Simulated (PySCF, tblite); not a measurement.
**C5H11GaGe: geometry, infrared bands and NMR shifts**

What infrared bands and NMR shifts should C5H11GaGe (`C=C[C@@H]([GaH2])/C=[CH]/[GeH3]`) show?

The runs use tblite 0.8.0 and PySCF 2.14.0, with density-fitted response routines of our own; the level of theory stands in each step. All values are computed, except where a source is named. Atoms are numbered from 0 throughout.

### 1 Starting geometry

18 atoms, charge 0, multiplicity 1; geometry from: force field or distance geometry start.

Bonds of the start (Å): C0–C1 1.34, C1–C2 1.52, C2–Ga3 1.96, C2–C4 1.47, C4–C5 1.32, C5–Ge6 1.92, C0–H7 1.10, C0–H8 1.09, C1–H9 1.09, C2–H10 1.13, Ga3–H11 1.65, Ga3–H12 1.42, C4–H13 1.10, C5–H14 1.09, Ge6–H15 1.56, Ge6–H16 1.55, Ge6–H17 1.52.

### 2 Relaxing the molecule with GFN2-xTB

Job settings and geometry (Å):

```
{"job": {"kind": "relax", "xc": "GFN2-xTB", "basis": "xTB"}, "charge": 0, "multiplicity": 1}
C     -0.302000     1.642800    -2.159800
C     -1.166800     0.817100    -1.562000
C     -1.079100     0.545500    -0.067600
Ga    -2.419900    -0.560700     0.837300
C      0.316800     0.184700     0.221100
C      0.687700    -0.896900     0.877600
Ge     2.562200    -1.205600     1.153300
H     -0.366300     1.836300    -3.237200
H      0.479600     2.171500    -1.623000
H     -1.947400     0.292500    -2.113700
H     -1.286500     1.509900     0.475200
H     -3.261300     0.285100     1.977000
H     -2.422300    -1.932300     0.479200
H      1.094900     0.867600    -0.160500
H     -0.063900    -1.579500     1.260600
H      2.973400    -1.042900     2.645300
H      2.842300    -2.672100     0.728800
H      3.349600    -0.256800     0.256600
```

The run is started by

```sh
$ OMP_NUM_THREADS=1 python probes_run.py task.json out
```

This one command runs all jobs of the session in turn.

The program printed:

```text
step      E/eV     max force
  0    -524.87323    2.672
  1    -525.07954    1.391
  2    -525.19294    0.906
  3    -525.23841    0.724
  4    -525.27948    0.768
  5    -525.35581    0.475
  6    -525.38234    0.405
  7    -525.40838    0.396
  8    -525.42367    0.397
  9    -525.44018    0.395
 10    -525.45367    0.243
 11    -525.46226    0.231
 12    -525.47003    0.180
 13    -525.47585    0.175
 14    -525.47964    0.127
 15    -525.48210    0.097
 16    -525.48420    0.118
 17    -525.48667    0.156
 18    -525.48960    0.164
 19    -525.49261    0.138
 20    -525.49513    0.129
 21    -525.49715    0.089
 22    -525.49913    0.124
 23    -525.50164    0.143
 24    -525.50497    0.193
 25    -525.50920    0.203
 26    -525.51424    0.174
 27    -525.52002    0.188
 28    -525.52688    0.213
 29    -525.53495    0.224
 30    -525.54316    0.243
 31    -525.55088    0.237
 32    -525.55868    0.243
 33    -525.56693    0.242
 34    -525.57420    0.299
 35    -525.57939    0.203
 36    -525.58554    0.153
 37    -525.59196    0.211
 38    -525.59650    0.196
 39    -525.60378    0.231
 40    -525.60936    0.173
 41    -525.61184    0.133
 42    -525.61423    0.172
 43    -525.61627    0.122
 44    -525.62396    0.169
 45    -525.62703    0.183
 46    -525.63405    0.151
 47    -525.63739    0.115
 48    -525.63962    0.098
 49    -525.64144    0.105
 50    -525.64435    0.128
 51    -525.64789    0.136
 52    -525.65078    0.216
 53    -525.65347    0.127
 54    -525.65565    0.105
 55    -525.65869    0.091
 56    -525.66079    0.108
 57    -525.66402    0.116
 58    -525.66656    0.099
 59    -525.66896    0.099
 60    -525.67082    0.097
 61    -525.67265    0.117
 62    -525.67460    0.119
 63    -525.67629    0.184
 64    -525.67750    0.087
 65    -525.67818    0.084
 66    -525.67883    0.084
 67    -525.67984    0.095
 68    -525.68142    0.094
 69    -525.68345    0.123
 70    -525.68569    0.153
 71    -525.68815    0.159
 72    -525.69124    0.158
 73    -525.69262    0.436
 74    -525.69540    0.246
 75    -525.69914    0.097
 76    -525.70082    0.085
 77    -525.70347    0.113
 78    -525.70489    0.202
 79    -525.70722    0.183
 80    -525.70895    0.166
 81    -525.70996    0.094
 82    -525.71094    0.088
 83    -525.71182    0.069
 84    -525.71258    0.102
 85    -525.71339    0.068
 86    -525.71404    0.051
 87    -525.71471    0.065
 88    -525.71548    0.118
 89    -525.71635    0.121
 90    -525.71725    0.106
 91    -525.71819    0.078
 92    -525.71902    0.119
 93    -525.72000    0.094
 94    -525.72100    0.082
 95    -525.72237    0.078
 96    -525.72339    0.086
 97    -525.72460    0.097
 98    -525.72543    0.107
 99    -525.72612    0.136
100    -525.72680    0.087
101    -525.72757    0.049
102    -525.72824    0.047
103    -525.72932    0.062
104    -525.73022    0.106
105    -525.73104    0.058
106    -525.73168    0.056
107    -525.73249    0.056
108    -525.73336    0.085
109    -525.73469    0.100
110    -525.73594    0.090
111    -525.73712    0.102
112    -525.73800    0.089
113    -525.73948    0.109
114    -525.74095    0.147
115    -525.74221    0.154
116    -525.74352    0.157
117    -525.74566    0.141
118    -525.74782    0.180
119    -525.74769    0.269
120    -525.75111    0.192
121    -525.75241    0.093
122    -525.75466    0.123
123    -525.75619    0.125
124    -525.75928    0.100
125    -525.76182    0.093
126    -525.76368    0.105
127    -525.76399    0.198
128    -525.76657    0.101
129    -525.76777    0.100
130    -525.76930    0.066
131    -525.77114    0.085
132    -525.77270    0.098
133    -525.77500    0.091
134    -525.77696    0.137
135    -525.77839    0.078
136    -525.77919    0.083
137    -525.78002    0.053
138    -525.78054    0.040
139    -525.78097    0.048
140    -525.78128    0.064
141    -525.78161    0.081
142    -525.78194    0.084
143    -525.78231    0.072
144    -525.78270    0.058
145    -525.78312    0.049
146    -525.78354    0.055
147    -525.78398    0.050
148    -525.78447    0.052
149    -525.78502    0.047
150    -525.78556    0.042
151    -525.78599    0.036
152    -525.78637    0.049
153    -525.78680    0.060
154    -525.78743    0.065
155    -525.78826    0.077
156    -525.78921    0.101
157    -525.79008    0.095
158    -525.79073    0.069
159    -525.79122    0.039
160    -525.79164    0.039
161    -525.79198    0.039
162    -525.79225    0.045
163    -525.79251    0.037
164    -525.79287    0.044
165    -525.79329    0.046
166    -525.79367    0.050
167    -525.79393    0.033
168    -525.79409    0.027
169    -525.79422    0.029
170    -525.79438    0.039
171    -525.79461    0.043
172    -525.79484    0.035
173    -525.79513    0.045
174    -525.79544    0.046
175    -525.79576    0.043
176    -525.79601    0.030
177    -525.79616    0.032
178    -525.79628    0.033
179    -525.79641    0.035
180    -525.79660    0.037
181    -525.79681    0.033
182    -525.79699    0.030
183    -525.79713    0.025
184    -525.79723    0.023
185    -525.79732    0.021
186    -525.79741    0.021
187    -525.79752    0.024
188    -525.79769    0.037
189    -525.79797    0.050
190    -525.79843    0.056
191    -525.79900    0.049
192    -525.79957    0.070
193    -525.79988    0.056
194    -525.80043    0.050
195    -525.80083    0.043
196    -525.80155    0.050
197    -525.80187    0.052
198    -525.80236    0.045
199    -525.80271    0.044
200    -525.80303    0.049
201    -525.80335    0.045
202    -525.80383    0.057
203    -525.80434    0.074
204    -525.80452    0.087
205    -525.80510    0.035
206    -525.80529    0.025
207    -525.80542    0.020
208    -525.80549    0.028
209    -525.80561    0.025
210    -525.80569    0.019
211    -525.80573    0.013
212    -525.80575    0.009
```

Step by step: (not every step is listed)

| step | energy from step 0 (eV) | largest force (eV/Å) |
| --- | --- | --- |
| 0 | 0.0000 | 2.6716 |
| 1 | -0.2063 | 1.3915 |
| 2 | -0.3197 | 0.9063 |
| 3 | -0.3652 | 0.7241 |
| 4 | -0.4062 | 0.7675 |
| 5 | -0.4826 | 0.4751 |
| 6 | -0.5091 | 0.4049 |
| 7 | -0.5351 | 0.3958 |
| 8 | -0.5504 | 0.3966 |
| 27 | -0.6468 | 0.1881 |
| 46 | -0.7608 | 0.1507 |
| 65 | -0.8049 | 0.0840 |
| 84 | -0.8393 | 0.1023 |
| 103 | -0.8561 | 0.0622 |
| 122 | -0.8814 | 0.1227 |
| 141 | -0.9084 | 0.0809 |
| 160 | -0.9184 | 0.0385 |
| 179 | -0.9232 | 0.0349 |
| 198 | -0.9291 | 0.0448 |
| 207 | -0.9322 | 0.0200 |
| 208 | -0.9323 | 0.0282 |
| 209 | -0.9324 | 0.0250 |
| 210 | -0.9325 | 0.0194 |
| 211 | -0.9325 | 0.0132 |
| 212 | -0.9325 | 0.0086 |

Close pairs (by a distance rule), those that changed most:

```
   bond  before (Å)  after (Å)  change (Å)
Ga3–H12       1.418      1.586      +0.168
 C2–Ga3       1.960      2.084      +0.124
Ge6–H15       1.556      1.495      -0.061
Ga3–H11       1.650      1.593      -0.057
Ge6–H16       1.552      1.497      -0.055
Ge6–H17       1.525      1.493      -0.032
  C1–C2       1.521      1.490      -0.031
 C2–H10       1.126      1.095      -0.031
```

The final coordinates are the input of the step that follows.

### 3 Infrared spectrum with GFN2-xTB

Job settings and geometry (Å):

```
{"job": {"kind": "ir", "xc": "GFN2-xTB", "basis": "xTB"}, "charge": 0, "multiplicity": 1}
C     -1.541179     1.254994    -2.373317
C     -0.707070     0.625660    -1.551351
C     -0.424676     1.082364    -0.161550
Ga    -2.103164     0.218110     0.719935
C      0.768065     0.488424     0.481747
C      0.908921    -0.818994     0.706765
Ge     2.502757    -1.628468     1.445208
H     -1.724229     0.906922    -3.375407
H     -2.020010     2.179207    -2.083707
H     -0.212608    -0.288735    -1.864676
H     -0.417948     2.176023    -0.116356
H     -2.042347    -0.579157     2.097800
H     -3.479573     0.265119    -0.065839
H      1.561922     1.165338     0.780333
H      0.085942    -1.480219     0.418952
H      2.205617    -2.415717     2.680564
H      3.129911    -2.574903     0.469643
H      3.500909    -0.569650     1.779597
```

The program printed:

```text
mode    cm-1     km/mol
  1      59.0      0.06
  2      66.6      1.17
  3      78.2      0.50
  4      89.0      0.57
  5     123.3      5.24
  6     147.4      1.83
  7     172.8      0.52
  8     193.8      2.91
  9     246.2      0.57
 10     328.7      4.07
 11     376.4     73.83
 12     401.7    104.11
 13     423.9     82.66
 14     504.2     72.01
 15     519.7     54.44
 16     543.9     37.36
 17     633.1     19.88
 18     647.1    327.92
 19     724.8     35.88
 20     741.9     55.72
 21     776.1    526.96
 22     845.5     86.53
 23     847.1     48.58
 24     866.7    116.65
 25     891.7     11.01
 26     961.9     28.33
 27     983.2     18.55
 28     986.8      2.48
 29    1050.2      4.04
 30    1138.1     45.45
 31    1177.6     15.93
 32    1241.4      3.82
 33    1276.0      2.49
 34    1294.5     16.29
 35    1399.2      4.47
 36    1487.5    394.13
 37    1563.3    672.29
 38    1619.4    184.25
 39    1655.5     77.87
 40    1987.8    214.77
 41    2060.1    432.31
 42    2083.3    429.94
 43    2881.2    101.42
 44    2905.9     22.85
 45    3007.8     27.60
 46    3010.1     47.71
 47    3066.7     21.96
 48    3121.9     27.53
```

The strongest bands and the atoms that carry them (share of the mass-weighted mode):

| cm⁻¹ | km/mol | atoms |
| --- | --- | --- |
| 647 | 327.9 | H12 44 %, H11 44 % |
| 776 | 527.0 | H17 37 %, H15 30 %, H16 29 % |
| 1488 | 394.1 | H11 73 %, H12 26 % |
| 1563 | 672.3 | H12 72 %, H11 24 % |
| 1619 | 184.2 | C4 51 %, C5 41 % |
| 1988 | 214.8 | H16 44 %, H15 29 %, H17 26 % |
| 2060 | 432.3 | H16 48 %, H15 47 % |
| 2083 | 429.9 | H17 69 %, H15 23 % |

### 4 Shielding tensors: PBE0/pcSseg-1

Same as in step 3 but for these lines:

```diff
@@ -1,2 +1,2 @@
-{"job": {"kind": "ir", "xc": "GFN2-xTB", "basis": "xTB"}, "charge": 0, "multiplicity": 1}
+{"job": {"kind": "nmr", "xc": "PBE0", "basis": "pcSseg-1"}, "charge": 0, "multiplicity": 1}
 C     -1.541179     1.254994    -2.373317
```

With the program's defaults for keys left out, this is: GIAO PBE0/pcSseg-1 NMR shielding, non-relativistic, gas phase.

The program printed:

```text
coarse grid: 67928 points
cycle   1  E = -4197.5652870699  dE = -5.990e-01  |g| = 1.304e+00  |ddm| = 4.025e+00
cycle   2  E = -4197.4820644418  dE =  8.322e-02  |g| = 1.443e+00  |ddm| = 1.492e+00
cycle   3  E = -4197.7048489567  dE = -2.228e-01  |g| = 1.292e-01  |ddm| = 9.879e-01
cycle   4  E = -4197.7072396728  dE = -2.391e-03  |g| = 4.620e-02  |ddm| = 1.282e-01
cycle   5  E = -4197.7074906887  dE = -2.510e-04  |g| = 5.769e-03  |ddm| = 3.174e-02
cycle   6  E = -4197.7074961105  dE = -5.422e-06  |g| = 1.612e-03  |ddm| = 7.870e-03
final grid: 141464 points
cycle   7  E = -4197.7075016961  dE =  4.095e-07  |g| = 2.150e-03  |ddm| = 4.444e-03
cycle   8  E = -4197.7074998677  dE =  1.828e-06  |g| = 3.405e-03  |ddm| = 5.083e-03
cycle   9  E = -4197.7075028665  dE = -2.999e-06  |g| = 4.150e-04  |ddm| = 3.137e-03
cycle  10  E = -4197.7075029091  dE = -4.257e-08  |g| = 6.307e-05  |ddm| = 4.486e-04
cycle  11  E = -4197.7075029099  dE = -8.595e-10  |g| = 1.986e-05  |ddm| = 6.971e-05
converged SCF energy = -4197.7075029099

GIAO shielding tensors (ppm)
atom      isotropic    diamagn.    paramagn.     s11        s22        s33       span
  0 C       64.160     253.111    -188.951    -50.407     81.570    161.318    211.725
  1 C       39.049     256.371    -217.322    -72.686     57.477    132.357    205.043
  2 C      129.729     253.294    -123.565    112.626    133.898    142.663     30.037
  3 Ga    1167.769    2638.206   -1470.437   1046.925   1157.342   1299.040    252.114
  4 C       22.396     253.812    -231.416   -107.486     29.957    144.717    252.202
  5 C       60.678     261.356    -200.678    -39.044     63.832    157.247    196.291
  6 Ge    1562.074    2752.828   -1190.754   1470.311   1529.958   1685.953    215.642
  7 H       26.054      29.408      -3.354     22.696     25.447     30.019      7.322
  8 H       26.325      31.228      -4.903     22.080     25.647     31.248      9.168
  9 H       25.599      32.824      -7.225     22.253     24.925     29.618      7.365
 10 H       27.893      33.327      -5.434     23.592     28.285     31.803      8.211
 11 H       24.964      28.098      -3.133     19.557     21.955     33.380     13.823
 12 H       25.214      28.501      -3.286     20.611     20.970     34.062     13.451
 13 H       24.347      33.377      -9.030     21.858     22.087     29.096      7.238
 14 H       26.078      34.965      -8.887     22.546     25.062     30.625      8.080
 15 H       27.747      27.817      -0.069     21.077     22.811     39.355     18.278
 16 H       27.815      27.873      -0.059     21.148     22.810     39.486     18.338
 17 H       28.005      28.236      -0.230     21.611     23.564     38.841     17.231
```

It took 46 s on 1 thread of Arm Neoverse V2, shared host; peak memory 1.1 GiB.

The references, computed at this level on geometries of the same kind, shield at (ppm): ¹H TMS 31.72, ¹³C TMS 186.9, ⁷³Ge GeMe4 1331. Their shielding less the atom's gives the shift. The references are single molecules in the gas phase. Atoms listed in one row are averaged.

```
        atoms                                 environment  σ (ppm)  δ (ppm)
           C4                                   alkene CH     22.4    164.5
           C1                                   alkene CH     39.0    147.9
           C5                                   alkene CH     60.7    126.2
           C0                        terminal =CH2 carbon     64.2    122.8
           C2                 allylic sp3 CH bonded to Ga    129.7     57.2
          H13                    hydrogen on an alkene CH    24.35     7.37
     H11, H12                hydrogen on a Ga bonded to C    25.09     6.63
           H9                    hydrogen on an alkene CH    25.60     6.12
           H7          hydrogen on a terminal =CH2 carbon    26.05     5.66
          H14                    hydrogen on an alkene CH    26.08     5.64
           H8          hydrogen on a terminal =CH2 carbon    26.32     5.39
H15, H16, H17         hydrogen on a germanium bonded to C    27.86     3.86
          H10  hydrogen on an allylic sp3 CH bonded to Ga    27.89     3.82
          Ga3                         Ga bonded to C, 2 H     1168        –
          Ge6                  germanium bonded to C, 3 H     1562     -231
```

The run also stored atomic charges by several schemes (e):

```
atoms  Mulliken    IAO  Hirshfeld  ESP fit
   C0     -0.13  -0.34      -0.11    -0.59
   C1     -0.19  -0.13      -0.05     0.07
   C2     -0.55  -0.37      -0.12    -0.24
  Ga3      0.53   0.53       0.43     0.64
   C4      0.01  -0.10      -0.04    -0.13
   C5     -0.49  -0.42      -0.15    -0.40
  Ge6      0.35   0.50       0.30     0.29
```

Mayer bond orders: C0–C1 1.93, C1–C2 0.98, C2–Ga3 0.69, C2–C4 1.03, C4–C5 1.82, C5–Ge6 0.90.

### 5 What came out

| quantity | value |
| --- | --- |
| strongest single infrared mode (GFN2-xTB) | 1563 cm⁻¹, 672 km/mol |
| zero-point energy (GFN2-xTB) | 76.1 kcal/mol |
| ¹³C shifts against TMS (PBE0/pcSseg-1) | 164.5, 147.9, 126.2, 122.8, 57.2 ppm |
| ¹H shifts against TMS (PBE0/pcSseg-1, means over atoms taken as alike) | 7.37, 6.63, 6.12, 5.66, 5.64, 5.39, 3.86, 3.82 ppm |
| ⁷³Ge shifts against GeMe4 (PBE0/pcSseg-1) | -231 ppm |
| shieldings of Ga (PBE0/pcSseg-1) | Ga3 1167.8 ppm |

Relaxing lowered the energy by 0.933 eV in 212 steps; the close pair that moved most is Ga3–H12, from 1.418 to 1.586 Å. All 48 modes are real, so the xTB geometry is a minimum. The strongest single mode, at 1563 cm⁻¹, moves mainly H12. Unscaled tight-binding wavenumbers are off by several per cent, some by more. Its intensities can rank the bands wrongly. Spin-orbit coupling is left out, which matters for shieldings and couplings at and beside the heavy atoms.
